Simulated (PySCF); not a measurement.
**UMP2/STO-3G run of SiNH3ClO (SMILES [NH][SiH](O)Cl)**

Aim: the vertical ionisation energy of SiNH3ClO at UMP2/STO-3G, from 2 runs. 

The results are computed with PySCF 2.14.0.

## 1. The system as given

The species is SiNH3ClO (7 atoms), meant as a doublet with charge 0. As SMILES, `[NH][SiH](O)Cl`. The shape is that of a PBE0-D4/def2-TZVP optimisation. This is one conformer, not always the lowest.

Bond lengths: N1–Si2 1.738 Å, Si2–O3 1.624 Å, Si2–Cl4 2.056 Å, N1–H5 1.022 Å, Si2–H6 1.475 Å, O3–H7 0.960 Å. Angles: N1–Si2–O3 110.0°, N1–Si2–Cl4 103.5°, O3–Si2–Cl4 112.0°, N1–Si2–H6 116.4°, O3–Si2–H6 106.1°, Cl4–Si2–H6 109.1°, Si2–N1–H5 114.8°, Si2–O3–H7 118.0°.

## 2. A single-point energy at UMP2/STO-3G

input.py

```python
# [NH][SiH](O)Cl
from pyscf import gto, mp

mol = gto.M(
    atom='''
N       -0.309900       1.111500      -0.879100
Si      -0.073900      -0.114300       0.330400
O        1.465600      -0.630300       0.304800
Cl      -1.390000      -1.593900      -0.221000
H       -1.151500       1.677300      -0.756300
H       -0.348600       0.280200       1.724700
H        1.869600      -0.798400      -0.549200
''',
    charge=0,
    max_memory=1860,
    spin=1,
    verbose=3,
    basis='sto-3g',
)

mf = mol.UHF()
mf.conv_tol = 1e-10
mf.kernel()
if not mf.converged:
    mf = mf.newton().run(mf.mo_coeff, mf.mo_occ)

pt = mp.MP2(mf, frozen=12).run()
etot = pt.e_tot
print('Final energy', etot)
```

Started as:

```sh
$ OMP_NUM_THREADS=1 python input.py
```

The program printed:

```text
converged SCF energy = -869.554376438555  <S^2> = 0.75794847  2S+1 = 2.0079327
E(UMP2) = -869.653056968358  E_corr = -0.0986805298039515
E(SCS-UMP2) = -869.66145167079  E_corr = -0.107075232235569
Final energy -869.6530569683584
```

It took 1 s on 1 thread of Arm Neoverse V1, shared host; peak memory 0.12 GiB.

## 3. The singlet cation

input.py

```python
from pyscf import gto, scf, mp

mol = gto.Mole()
mol.atom = [
    ('N', (-0.309900, 1.111500, -0.879100)),
    ('Si', (-0.073900, -0.114300, 0.330400)),
    ('O', (1.465600, -0.630300, 0.304800)),
    ('Cl', (-1.390000, -1.593900, -0.221000)),
    ('H', (-1.151500, 1.677300, -0.756300)),
    ('H', (-0.348600, 0.280200, 1.724700)),
    ('H', (1.869600, -0.798400, -0.549200)),
]
mol.charge = 1
mol.basis = 'sto-3g'
mol.verbose = 3
mol.max_memory = 1860
mol.build()

myscf = scf.RHF(mol)
myscf.conv_tol = 1e-10
myscf.kernel()
if not myscf.converged:
    myscf = myscf.newton().run(myscf.mo_coeff, myscf.mo_occ)

pt = mp.MP2(myscf, frozen=12).run()
e_tot = pt.e_tot
print('Final energy', e_tot)
```

Started as:

```sh
$ OMP_NUM_THREADS=1 python input.py
```

The program printed:

```text
converged SCF energy = -869.197005670272
E(RMP2) = -869.312503376501  E_corr = -0.115497706228905
E(SCS-RMP2) = -869.32149045927  E_corr = -0.124484788997885
Final energy -869.3125033765008
```

Run time: 1 s. Hardware: 1 thread of Arm Neoverse V1, shared host; peak memory 0.12 GiB.

## 4. Summary of results

Level: UMP2/STO-3G, 12 core orbitals frozen.

| quantity | value |
| --- | --- |
| doublet SiNH3ClO: total energy | -869.65306 Eh |
| doublet SiNH3ClO: dipole moment (Hartree–Fock density) | 2.23 D |
| doublet SiNH3ClO: HOMO energy (Hartree–Fock orbitals) (highest over α and β) | -9.00 eV |
| doublet SiNH3ClO: LUMO energy (Hartree–Fock orbitals) (lowest over α and β) | 6.79 eV |
| doublet SiNH3ClO: correlation energy (12 core orbitals frozen) | -98.7 mEh |
| doublet SiNH3ClO: ⟨S²⟩ of the reference determinant | 0.758 |
| singlet cation: total energy | -869.31250 Eh |
| singlet cation: HOMO energy (Hartree–Fock orbitals) | -16.28 eV |
| singlet cation: LUMO energy (Hartree–Fock orbitals) | -7.34 eV |
| singlet cation: HOMO–LUMO gap (Hartree–Fock orbitals) | 8.94 eV |
| singlet cation: correlation energy (12 core orbitals frozen) | -115.5 mEh |
| vertical ionisation energy (to the singlet cation) | 9.267 eV |

In words: The vertical ionisation energy comes to 9.27 eV (214 kcal/mol). Only the singlet of the ionised species was computed; a triplet could lie lower. In a minimal basis such a difference can be off by several eV, whatever the method. Mulliken charges (singlet cation) of the mean-field density run from -0.44 on O3 to +1.12 on Si2; they depend strongly on the basis.
